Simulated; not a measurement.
# CdMo7: a trial structure relaxed, part 3 of 3

Aim: relax a trial structure of CdMo7 and see where it ends.

DFT PBE, scalar-relativistic, plane waves, PAW. Earlier steps stand in the parts before.

## 4. Spin check on a coarse mesh

input.yaml reads:

```yaml
crystal:
  lattice:
    - [0.0, 4.0214187698, 4.0214187698]
    - [4.0214187698, 0.0, 4.0214187698]
    - [4.0214187698, 4.0214187698, 0.0]
  atoms:
    - { symbol: Cd, position: [0.0, 0.0, 0.0] }
    - { symbol: Mo, position: [0.5, 0.5, 0.5], spin: 1.0 }
    - { symbol: Mo, position: [0.5, 0.0, 0.0], spin: 1.0 }
    - { symbol: Mo, position: [0.5, 0.0, 0.5], spin: 1.0 }
    - { symbol: Mo, position: [0.0, 0.5, 0.5], spin: 1.0 }
    - { symbol: Mo, position: [0.0, 0.5, 0.0], spin: 1.0 }
    - { symbol: Mo, position: [0.5, 0.5, 0.0], spin: 1.0 }
    - { symbol: Mo, position: [0.0, 0.0, 0.5], spin: 1.0 }
basis:
  ecutwfc: 420
kpoints:
  mp_grid: { grid: [4, 4, 4] }
hamiltonian:
  xc: pbe
scf:
  occupations: { method: gaussian, width: 0.1 }
  lower_state_search: "off"
output:
  forces: true
  stress: true
  eigenvalues: true
  populations: true
magnetization:
  spin_polarized: true
```

Launch:

```
$ dft run input.yaml --threads 1 --pin off --max-ram 2560MiB --backend cpu --events-out ev --progress --plain --runs-dir out
```

The log of the run (excerpt; [...] marks lines left out):

```text
[...]
SCF converged after 15 iterations
Magnetization: -0.0000 μB (59.0000 up, 59.0000 down)
Absolute magnetization: 0.0000 μB (∫|ρ↑−ρ↓|, with the PAW one-centre terms)
Spin contamination: 0.0000 ħ² per cell (⟨S²⟩ above its minimum at these occupations)
[...]
Free energy (F): -42943.268379 eV
[...]
E sigma→0 (E₀):  -42943.252232 eV
Entropy (-TS):   -0.032295 eV (-4.037 meV/atom)
Fermi energy:    19.846710 eV
[...]
  P = ⅓ Tr σ = -0.2023 GPa (-2.023 kbar)
--- Band table (eV; the first three rows and the last of 16) ---
[...]
--- Löwdin populations: 8 sites ---
  site symbol       q [e]    m [muB]
     0     Cd     18.7448    -0.0000
     1     Mo     13.9165     0.0000
     2     Mo     14.0838    -0.0000
     3     Mo     14.0838    -0.0000
     4     Mo     14.0838    -0.0000
     5     Mo     14.0838    -0.0000
     6     Mo     14.0838    -0.0000
     7     Mo     14.0838    -0.0000
  spilling = 0.007083 (of n_electrons = 118.000000)
```

It took 32 s on 1 thread of Intel Xeon at 2.50GHz (Skylake/Cascade Lake), shared host; peak memory 0.51 GiB.

Per atom:

```
atom  Löwdin electrons
 Cd1             18.74
 Mo2             13.92
 Mo3             14.08
 Mo4             14.08
 Mo5             14.08
 Mo6             14.08
 Mo7             14.08
 Mo8             14.08
```

The Löwdin counts miss 0.84 of the 118 electrons, which the atomic orbitals do not span, so they are no charges.

The same cell is solved with trial moments on Mo. The largest site moment that stays is 0.00 μB and the cell's total 0.00 μB. The workflow keeps spin only above 0.25 μB on a site, so the next run goes without spin.

## 5. Relaxation on the finer mesh

The end of the coarse run is made exact in the group found at a tolerance of 0.06 Å and reduced to its primitive cell.

input.yaml reads:

```yaml
crystal:
  lattice:
    - [0.0, 4.0214187698, 4.0214187698]
    - [4.0214187698, 0.0, 4.0214187698]
    - [4.0214187698, 4.0214187698, 0.0]
  atoms:
    - { symbol: Cd, position: [0.0, 0.0, 0.0] }
    - { symbol: Mo, position: [0.5, 0.5, 0.5] }
    - { symbol: Mo, position: [0.5, 0.0, 0.0] }
    - { symbol: Mo, position: [0.5, 0.0, 0.5] }
    - { symbol: Mo, position: [0.0, 0.5, 0.5] }
    - { symbol: Mo, position: [0.0, 0.5, 0.0] }
    - { symbol: Mo, position: [0.5, 0.5, 0.0] }
    - { symbol: Mo, position: [0.0, 0.0, 0.5] }
basis:
  ecutwfc: 420
kpoints:
  mp_grid: { grid: [8, 8, 8] }
hamiltonian:
  xc: pbe
scf:
  occupations: { method: gaussian, width: 0.1 }
output:
  forces: true
  stress: true
  eigenvalues: true
relax:
  adjacent_minimum: "off"
  f_tol: 0.01
  max_steps: 80
  cell: { stress_tol: 0.05 }
```

Launch:

```
$ dft run input.yaml --threads 1 --pin off --max-ram 2560MiB --backend cpu --events-out ev --progress --plain --runs-dir out
```

The log of the run:

```text
Warning: RAYON_NUM_THREADS=1 ignored (pool sized by the plan → 1); use --threads N
[... 9 set-up lines as earlier in the session ...]
Crystal: 8 atoms, lattice volume = 130.067 Å³
Basis set: ecut = 420 eV, 2637 PW (Γ), exchange–correlation on 80×80×80 points (8 copies of the dense FFT grid, shifted against one another)
Bands: 71, of which v1, the nominal top of the filled ones, is band 59 counted from 1 (58 counted from 0)
[... 1 set-up line as earlier in the session ...]
Space group: Fm-3m (ITA 225), of the structure as read, at distance tolerance 5.1e-5 Å
k-points: 29 of 512
[... 8 set-up lines as earlier in the session ...]
SCF iter   1: F=—  HF=-42943.227587 eV  |F-HF|=—  |Δ(HF+E_count)|=         —  Δρ=5.29e-3  dr2=2.40e-2  ethr=1.77e-3  ⟨swp⟩=4.7  Hψ=6444  notcnv=0
preconditioner: auto → Kerker (q_TF=auto, 2.684 Å⁻¹)  [metal: Δε(μ)=0.011 eV  Ē_g=5.052 eV  σ=0.100 eV  W_gap=0.06  n_scr=50 (ndim 8)  ℏωp=23.9 eV  f_vac=0.000  D(μ)=5.71/eV (n_scr^D=58)]
SCF iter   2: F=—  HF=-42943.225487 eV  |F-HF|=—  |Δ(HF+E_count)|=   2.10e-3  Δρ=2.54e-3  dr2=5.39e-3  ethr=2.04e-5  ⟨swp⟩=2.0  Hψ=2695  notcnv=0
SCF iter   3: F=—  HF=-42943.224610 eV  |F-HF|=—  |Δ(HF+E_count)|=   8.77e-4  Δρ=4.72e-4  dr2=1.87e-4  ethr=4.57e-6  ⟨swp⟩=2.2  Hψ=2888  notcnv=0
SCF iter   4: F=—  HF=-42943.224629 eV  |F-HF|=—  |Δ(HF+E_count)|=   1.93e-5  Δρ=1.10e-4  dr2=2.03e-5  ethr=1.58e-7  ⟨swp⟩=2.0  Hψ=2187  notcnv=0
SCF iter   5: F=—  HF=-42943.224613 eV  |F-HF|=—  |Δ(HF+E_count)|=   1.62e-5  Δρ=2.44e-5  dr2=1.78e-6  ethr=1.72e-8  ⟨swp⟩=2.0  Hψ=2475  notcnv=0
SCF iter   6: F=-42943.224612 eV  HF=-42943.224612 eV  |F-HF|=3.30e-8  |Δ(HF+E_count)|=   4.76e-7  Δρ=5.02e-6  dr2=4.72e-8  ethr=8.47e-11  ⟨swp⟩=6.6  Hψ=7995  notcnv=0
SCF 1 converged in 6 iterations: F = -42943.224612 eV  dr2 = 4.72e-8
relax step   1: F+E_penalty+E_count = -42943.22461243 eV  Δ(F+E_penalty+E_count) = +0.000e0 eV  max|allowed force component| = 3.628e-28 eV/Å  Δτ_max = 0.0000 Å  P = -0.507 GPa  Ω = 130.067 Å³  (6 SCF iters, dr2 threshold 1.00e-7 eV, accepted)
Crystal: 8 atoms, lattice volume = 129.025 Å³
Basis set: ecut = 420 eV, 2565 PW (Γ), exchange–correlation on 80×80×80 points (8 copies of the dense FFT grid, shifted against one another)
[... 2 set-up lines as earlier in the session ...]
iter 1 solved again at ethr=1.40e-7 eV; its pass at ethr=3.10e-3 eV (dr2=1.65e-4 eV) is discarded
SCF iter   1: F=—  HF=-42943.222407 eV  |F-HF|=—  |Δ(HF+E_count)|=         —  Δρ=5.07e-4  dr2=2.46e-4  ethr=1.40e-7  ⟨swp⟩=3.1  Hψ=9851  notcnv=0
preconditioner: auto → Kerker (q_TF=auto, 2.688 Å⁻¹)  [metal: Δε(μ)=0.007 eV  Ē_g=5.112 eV  σ=0.100 eV  W_gap=0.04  n_scr=50 (ndim 8)  ℏωp=24.0 eV  f_vac=0.000  D(μ)=5.68/eV (n_scr^D=58)]
SCF iter   2: F=—  HF=-42943.222397 eV  |F-HF|=—  |Δ(HF+E_count)|=   9.42e-6  Δρ=2.69e-4  dr2=6.59e-5  ethr=1.40e-7  ⟨swp⟩=2.1  Hψ=3121  notcnv=0
SCF iter   3: F=—  HF=-42943.222399 eV  |F-HF|=—  |Δ(HF+E_count)|=   2.15e-6  Δρ=6.11e-5  dr2=4.60e-6  ethr=5.59e-8  ⟨swp⟩=2.0  Hψ=2243  notcnv=0
iter 4 did not close the SCF: its close was put off for the readings that it lacked (scf_convergence_deferred on its scf_iter line)
SCF iter   4: F=-42943.222399 eV  HF=-42943.222399 eV  |F-HF|=1.22e-7  |Δ(HF+E_count)|=   3.89e-7  Δρ=1.21e-5  dr2=2.10e-7  ethr=3.89e-9  ⟨swp⟩=2.0  Hψ=2480  notcnv=0
iter 5 did not close the SCF: its close was put off for the readings that it lacked (scf_convergence_deferred on its scf_iter line)
SCF iter   5: F=-42943.222399 eV  HF=-42943.222399 eV  |F-HF|=1.36e-8  |Δ(HF+E_count)|=   5.60e-8  Δρ=2.66e-6  dr2=1.77e-8  ethr=1.78e-10  ⟨swp⟩=2.0  Hψ=3764  notcnv=0
SCF iter   6: F=-42943.222399 eV  HF=-42943.222399 eV  |F-HF|=1.43e-9  |Δ(HF+E_count)|=   3.38e-9  Δρ=7.39e-7  dr2=1.83e-9  ethr=1.50e-11  ⟨swp⟩=1.0  Hψ=4878  notcnv=0
SCF 2 converged in 6 iterations: F = -42943.222399 eV  dr2 = 1.83e-9
relax step   2: F+E_penalty+E_count = -42943.22239896 eV  Δ(F+E_penalty+E_count) = +2.213e-3 eV  max|allowed force component| = 2.148e-28 eV/Å  Δτ_max = 0.0000 Å  P = +1.295 GPa  Ω = 129.025 Å³  energy of the carried Pulay correction = +3.082e-4 eV  (6 SCF iters, dr2 threshold 6.43e-7 eV, rejected (line search))
Crystal: 8 atoms, lattice volume = 129.772 Å³
iter 1 solved again at ethr=7.51e-8 eV; its pass at ethr=3.10e-3 eV (dr2=8.86e-5 eV) is discarded
SCF iter   1: F=—  HF=-42943.225167 eV  |F-HF|=—  |Δ(HF+E_count)|=         —  Δρ=3.64e-4  dr2=1.30e-4  ethr=7.51e-8  ⟨swp⟩=3.2  Hψ=9789  notcnv=0
preconditioner: auto → Kerker (q_TF=auto, 2.685 Å⁻¹)  [metal: Δε(μ)=0.017 eV  Ē_g=5.088 eV  σ=0.100 eV  W_gap=0.09  n_scr=50 (ndim 8)  ℏωp=24.0 eV  f_vac=0.000  D(μ)=5.71/eV (n_scr^D=58)]
SCF iter   2: F=—  HF=-42943.225169 eV  |F-HF|=—  |Δ(HF+E_count)|=   2.08e-6  Δρ=1.94e-4  dr2=3.50e-5  ethr=7.51e-8  ⟨swp⟩=2.1  Hψ=3092  notcnv=0
SCF iter   3: F=—  HF=-42943.225171 eV  |F-HF|=—  |Δ(HF+E_count)|=   2.16e-6  Δρ=4.41e-5  dr2=2.47e-6  ethr=2.96e-8  ⟨swp⟩=2.0  Hψ=2264  notcnv=0
SCF iter   4: F=—  HF=-42943.225172 eV  |F-HF|=—  |Δ(HF+E_count)|=   8.28e-7  Δρ=8.87e-6  dr2=1.15e-7  ethr=2.10e-9  ⟨swp⟩=2.0  Hψ=2470  notcnv=0
SCF iter   5: F=—  HF=-42943.225172 eV  |F-HF|=—  |Δ(HF+E_count)|=   3.18e-8  Δρ=2.00e-6  dr2=1.00e-8  ethr=9.79e-11  ⟨swp⟩=2.0  Hψ=3764  notcnv=0
SCF iter   6: F=—  HF=-42943.225172 eV  |F-HF|=—  |Δ(HF+E_count)|=   1.92e-9  Δρ=5.45e-7  dr2=9.87e-10  ethr=8.50e-12  ⟨swp⟩=2.0  Hψ=2705  notcnv=0
SCF iter   7: F=-42943.225172 eV  HF=-42943.225172 eV  |F-HF|=1.46e-11  |Δ(HF+E_count)|=  2.40e-10  Δρ=9.94e-8  dr2=6.97e-12  ethr=1.00e-12  ⟨swp⟩=3.0  Hψ=7194  notcnv=0
SCF 3 converged in 7 iterations: F = -42943.225172 eV  dr2 = 6.97e-12
relax step   3: F+E_penalty+E_count = -42943.22517172 eV  Δ(F+E_penalty+E_count) = -5.593e-4 eV  max|allowed force component| = 3.345e-28 eV/Å  Δτ_max = 0.0000 Å  P = -0.005 GPa  Ω = 129.772 Å³  energy of the carried Pulay correction = +8.695e-5 eV  (7 SCF iters, accepted)
[... 1 set-up line as earlier in the session ...]
iter 1 solved again at ethr=1.95e-8 eV; its pass at ethr=3.10e-3 eV (dr2=2.30e-5 eV) is discarded
SCF iter   1: F=—  HF=-42943.225054 eV  |F-HF|=—  |Δ(HF+E_count)|=         —  Δρ=6.80e-6  dr2=8.75e-9  ethr=1.95e-8  ⟨swp⟩=3.4  Hψ=11911  notcnv=0
preconditioner: auto → Kerker (q_TF=auto, 2.685 Å⁻¹)  [metal: Δε(μ)=0.017 eV  Ē_g=5.086 eV  σ=0.100 eV  W_gap=0.09  n_scr=50 (ndim 8)  ℏωp=24.0 eV  f_vac=0.000  D(μ)=5.71/eV (n_scr^D=58)]
SCF iter   2: F=—  HF=-42943.225059 eV  |F-HF|=—  |Δ(HF+E_count)|=   5.11e-6  Δρ=3.61e-6  dr2=2.65e-9  ethr=7.42e-12  ⟨swp⟩=2.8  Hψ=3982  notcnv=0
iter 3 did not close the SCF: its close was put off for the readings that it lacked (scf_convergence_deferred on its scf_iter line)
SCF iter   3: F=-42943.225059 eV  HF=-42943.225059 eV  |F-HF|=2.18e-11  |Δ(HF+E_count)|=   1.22e-9  Δρ=5.65e-7  dr2=7.24e-11  ethr=2.25e-12  ⟨swp⟩=2.0  Hψ=3116  notcnv=0
iter 4 did not close the SCF: its close was put off for the readings that it lacked (scf_convergence_deferred on its scf_iter line)
SCF iter   4: F=-42943.225059 eV  HF=-42943.225059 eV  |F-HF|=0.00e0  |Δ(HF+E_count)|=  4.37e-11  Δρ=1.13e-7  dr2=6.98e-12  ethr=1.00e-12  ⟨swp⟩=1.0  Hψ=2059  notcnv=0
iter 5 did not close the SCF: its close was put off for the readings that it lacked (scf_convergence_deferred on its scf_iter line)
SCF iter   5: F=-42943.225059 eV  HF=-42943.225059 eV  |F-HF|=7.28e-12  |Δ(HF+E_count)|=    0.00e0  Δρ=1.69e-8  dr2=6.41e-13  ethr=1.00e-12  ⟨swp⟩=1.0  Hψ=2059  notcnv=0
iter 6 did not close the SCF: its close was put off for the readings that it lacked (scf_convergence_deferred on its scf_iter line)
SCF iter   6: F=-42943.225059 eV  HF=-42943.225059 eV  |F-HF|=7.28e-12  |Δ(HF+E_count)|=  7.28e-12  Δρ=4.00e-9  dr2=4.12e-14  ethr=1.00e-12  ⟨swp⟩=1.0  Hψ=2059  notcnv=0
SCF iter   7: F=-42943.225059 eV  HF=-42943.225059 eV  |F-HF|=7.28e-12  |Δ(HF+E_count)|=    0.00e0  Δρ=1.22e-9  dr2=2.47e-15  ethr=1.00e-12  ⟨swp⟩=1.0  Hψ=4234  notcnv=0
SCF 4 converged in 7 iterations: F = -42943.225059 eV  dr2 = 2.47e-15
relax step   4: F+E_penalty+E_count = -42943.22505948 eV  Δ(F+E_penalty+E_count) = +1.122e-4 eV  max|allowed force component| = 3.266e-28 eV/Å  Δτ_max = 0.0000 Å  P = -0.004 GPa  Ω = 129.772 Å³  stress off target by 4.43e-3 GPa  SCF on the basis re-selected at this cell (its energy is not comparable with the rows above)  (7 SCF iters)
basis re-selected at this cell: Δ(F+E_penalty+E_count) = +1.122e-4 eV, ΔP = +0.001 GPa vs the last step (what re-selecting the basis moved, of the pressure what is left beyond the Pulay correction that the steps carried, after the strain that the cell walked since its last selection, with what the two solves' SCF thresholds leave and, on support functions, any second-order correction that the steps lacked; it is no measure of the basis error at this ecutwfc). This SCF's stress stands 4.43e-3 GPa from its target on what of the cell is left free (relax.cell.stress_tol is 5.00e-2 GPa) and its largest allowed force component is 3.27e-28 eV/Å (relax.f_tol is 1.00e-2 eV/Å): within both
SCF converged after 7 iterations
Free energy (F): -42943.225059 eV
Harris-Foulkes:  -42943.225059 eV  (|F-HF|=7.28e-12)
Internal energy: -42943.196509 eV  (E = F + TS)
E sigma→0 (E₀):  -42943.210784 eV
Entropy (-TS):   -0.028551 eV (-3.569 meV/atom)
Fermi energy:    19.936721 eV
--- Per-component energies (eV) ---
  E_band       = -743.384846
  E_kinetic    = 3588.309372
  E_local      = -8412.740813  (includes V_loc(G=0)·N_el)
  E_nonlocal   = 1031.682768
  E_hartree    = 3207.075023
  E_xc         = -1461.090602
  E_vxc        = -1824.746962  (∫ρ·V_xc dr)
  E_paw        = -26487.661993  (= ΣΔE_a)
  E_vpaw       = -1540.039490  (= ΣTr[D̂ρ^β])
  E_aug_tail   = 0.000235  (compensation charges beyond the density's cutoff)
  E_ewald      = -14408.770498
  E_smearing   = -0.028551  (= −TS)
  E_closure    = 0.000000  (closes the sum)
  Σ components = -42943.225059   (vs F -42943.225059, Δ=0.00e0)
--- Forces (eV/Å), atoms counted from 1 ---
  atom   1  Cd     0.00000000    -0.00000000     0.00000000
  atom   2  Mo    -0.00000000    -0.00000000     0.00000000
  atom   3  Mo    -0.00000000     0.00000000     0.00000000
  atom   4  Mo    -0.00000000     0.00000000     0.00000000
  atom   5  Mo    -0.00000000     0.00000000     0.00000000
  atom   6  Mo    -0.00000000     0.00000000     0.00000000
  atom   7  Mo    -0.00000000     0.00000000    -0.00000000
  atom   8  Mo    -0.00000000     0.00000000     0.00000000
  max |Σ_I F_I| component: 1.38e-27 eV/Å
--- Stress (GPa, compression-positive) ---
       -0.004428       0.000000       0.000000
        0.000000      -0.004428       0.000000
        0.000000       0.000000      -0.004428
  P = ⅓ Tr σ = -0.0044 GPa (-0.044 kbar)
--- Band table (eV; the first three rows and the last of 29) ---
  k-point 0: bands = ["-82.8965", "-43.9306", "-43.9306", "-43.9306", "-40.9332", "-40.7637", "-40.7637", "-40.7637", "-40.6944", "-40.6944", "-40.6310", "-15.5470", "-15.4755", "-15.4755", "-15.4755", "-15.3368", "-15.3368", "-15.3368", "-14.8200", "-14.8200", "-14.8200", "-14.6222", "-14.6222", "-14.6222", "-14.5001", "-14.5001", "-14.5001", "-14.4635", "-14.4635", "-14.3170", "-14.3170", "-14.3170", "10.8046", "10.8046", "10.8046", "10.9196", "10.9196", "12.2913", "14.5106", "15.0787", "15.4679", "15.4679", "15.4679", "15.9407", "15.9407", "16.8069", "16.8069", "16.8069", "18.8895", "18.8895", "18.8895", "19.0576", "19.0576", "19.0576", "20.2393", "20.2393", "20.2393", "20.4271", "20.4271", "20.9967", "20.9967", "20.9967", "21.3707", "22.3238", "22.3238", "23.2695", "23.2695", "23.2695", "23.6344", "23.6969", "23.6969"]
  k-point 1: bands = ["-82.8965", "-43.9306", "-43.9306", "-43.9306", "-40.9265", "-40.7693", "-40.7611", "-40.7611", "-40.6970", "-40.6970", "-40.6323", "-15.5220", "-15.4549", "-15.4549", "-15.4428", "-15.3348", "-15.3154", "-15.3154", "-14.8314", "-14.8314", "-14.8109", "-14.6451", "-14.6230", "-14.6230", "-14.5195", "-14.5195", "-14.5097", "-14.4730", "-14.4730", "-14.3622", "-14.3231", "-14.3231", "10.8251", "10.8251", "10.8292", "10.9402", "10.9402", "12.4341", "14.6242", "15.1867", "15.5387", "15.5852", "15.5852", "16.0035", "16.0035", "16.7384", "16.8983", "16.8983", "18.8038", "18.8038", "18.8974", "19.0193", "19.1319", "19.1319", "19.5603", "19.8779", "19.8779", "20.4505", "20.4505", "20.7021", "21.1070", "21.1070", "21.5543", "22.2812", "22.2812", "22.4698", "22.4698", "22.7874", "23.4126", "23.5668", "23.5668"]
  k-point 2: bands = ["-82.8965", "-43.9308", "-43.9306", "-43.9306", "-40.9074", "-40.7856", "-40.7536", "-40.7536", "-40.7046", "-40.7046", "-40.6354", "-15.4640", "-15.4004", "-15.4004", "-15.3642", "-15.3046", "-15.2565", "-15.2565", "-14.8632", "-14.8632", "-14.7861", "-14.7068", "-14.6338", "-14.6338", "-14.5812", "-14.5812", "-14.5358", "-14.4875", "-14.4795", "-14.4795", "-14.3387", "-14.3387", "10.8657", "10.8657", "10.8870", "11.0004", "11.0004", "12.8474", "14.9213", "15.4307", "15.7483", "15.8463", "15.8463", "16.2390", "16.2390", "16.5721", "17.1489", "17.1489", "18.3256", "18.5935", "18.5935", "18.8094", "19.3180", "19.3180", "19.3423", "19.3423", "19.4020", "19.8612", "20.4737", "20.4737", "20.8169", "20.8816", "20.8816", "21.5380", "21.5380", "22.0510", "22.0510", "22.7090", "22.9852", "22.9852", "23.0384"]
  k-point 28: bands = ["-82.8965", "-43.9309", "-43.9309", "-43.9308", "-40.8145", "-40.8145", "-40.7845", "-40.7650", "-40.7144", "-40.7144", "-40.6384", "-15.2336", "-15.1884", "-15.1884", "-15.1139", "-15.1059", "-15.1058", "-15.0214", "-15.0056", "-15.0056", "-14.9303", "-14.9303", "-14.9161", "-14.7315", "-14.6707", "-14.6049", "-14.5888", "-14.5888", "-14.5632", "-14.4710", "-14.4710", "-14.4314", "10.9899", "10.9899", "11.0819", "11.0906", "11.0961", "14.4803", "15.7953", "15.7953", "16.0749", "16.8620", "16.8620", "17.1990", "17.3452", "17.3672", "17.3708", "17.3708", "17.4603", "17.4752", "17.9181", "17.9181", "18.1080", "18.3014", "18.5512", "18.5512", "18.9301", "19.3431", "19.6981", "20.1515", "20.1515", "21.0314", "21.0314", "21.0398", "21.0524", "21.0802", "21.0802", "21.0935", "21.6207", "21.6207", "22.8464"]
--- Relaxed structure (3 steps of the walk, 2 accepted, 1 SCFs on fresh bases) ---
  F+E_penalty+E_count = -42943.22505948 eV   max|allowed force component| = 3.266e-28 eV/Å   (the final SCF, on the basis selected at the relaxed cell)
  cell:  # Å, volume = 129.7724 Å³
    - [2.069994888363833e-34, 4.018377603057804, 4.018377603057804]
    - [4.018377603057804, -3.311991821382133e-34, 4.018377603057804]
    - [4.018377603057804, 4.018377603057804, -1.2419969330183003e-34]
  atoms:
    - { symbol: Cd, position: [3.0878815547245073e-46, -3.0425093246766113e-46, -2.7566642753748636e-46] }
    - { symbol: Mo, position: [0.5000000000000001, 0.5000000000000001, 0.5000000000000001] }
    - { symbol: Mo, position: [0.5000000000000001, 0.0, 0.0] }
    - { symbol: Mo, position: [0.5000000000000001, 0.0, 0.5000000000000002] }
    - { symbol: Mo, position: [0.0, 0.5000000000000001, 0.5000000000000002] }
    - { symbol: Mo, position: [0.0, 0.5000000000000001, 0.0] }
    - { symbol: Mo, position: [0.5000000000000001, 0.5000000000000001, 0.0] }
    - { symbol: Mo, position: [-7.726979988591968e-36, -7.726979988591968e-36, 0.5000000000000001] }
```

It took 2.1 min on 1 thread of Intel Xeon at 2.50GHz (Skylake/Cascade Lake), shared host; peak memory 0.56 GiB.

Step by step:

| step | energy from step 1 (eV/cell) | largest force component (eV/Å) | pressure (GPa) | volume (Å³) |
| --- | --- | --- | --- | --- |
| 1 | 0.0000 | 0.0000 | -0.51 | 130.07 |
| 2 | 0.0022 | 0.0000 | 1.30 | 129.03 |
| 3 | -0.0006 | 0.0000 | 0.00 | 129.77 |
| 4 | -0.0004 | 0.0000 | 0.00 | 129.77 |

Step 1 is the start. Step 4 repeats the geometry before it on a plane-wave basis chosen anew for that cell, so its energy need not be comparable with the rows above. Step 2 was tried and not accepted.

Lengths and angles in the start's conventional setting:

|  | before | after | change |
| --- | --- | --- | --- |
| a (Å) | 8.043 | 8.037 | -0.1 % |
| b (Å) | 8.043 | 8.037 | -0.1 % |
| c (Å) | 8.043 | 8.037 | -0.1 % |
| volume (Å³/atom) | 16.26 | 16.22 | -0.2 % |
| shortest distance (Å) | 2.844 | 2.841 | -0.1 % |
| space group (0.01 Å) | Fm-3m | Fm-3m | same |

Forces and stress were held to the start's 48 operations: a distortion of lower symmetry was not tested.

## 6. Results

This closing draws on all 3 parts. Changes of volume or cell count from the first structure of part 1.

```
                              quantity                                                                      value
symmetry at the end (tolerance 0.05 Å)                                                space group Fm-3m (No. 225)
                     conventional cell  a = 8.037 Å, b = 8.037 Å, c = 8.037 Å, α = 90.00°, β = 90.00°, γ = 90.00°
                                volume                                                              16.22 Å³/atom
              energy over the elements                                                              +0.43 eV/atom
                       gap on the mesh                                                               none (metal)
```

The space group Fm-3m (No. 225) is kept, and the volume per atom shrinks by 8.1 % from the first guess. The formation energy is positive, so the separate elements lie lower. No finished test with a distortion of lower symmetry is shown, so the end may be a saddle point. Other magnetic orders were not searched.
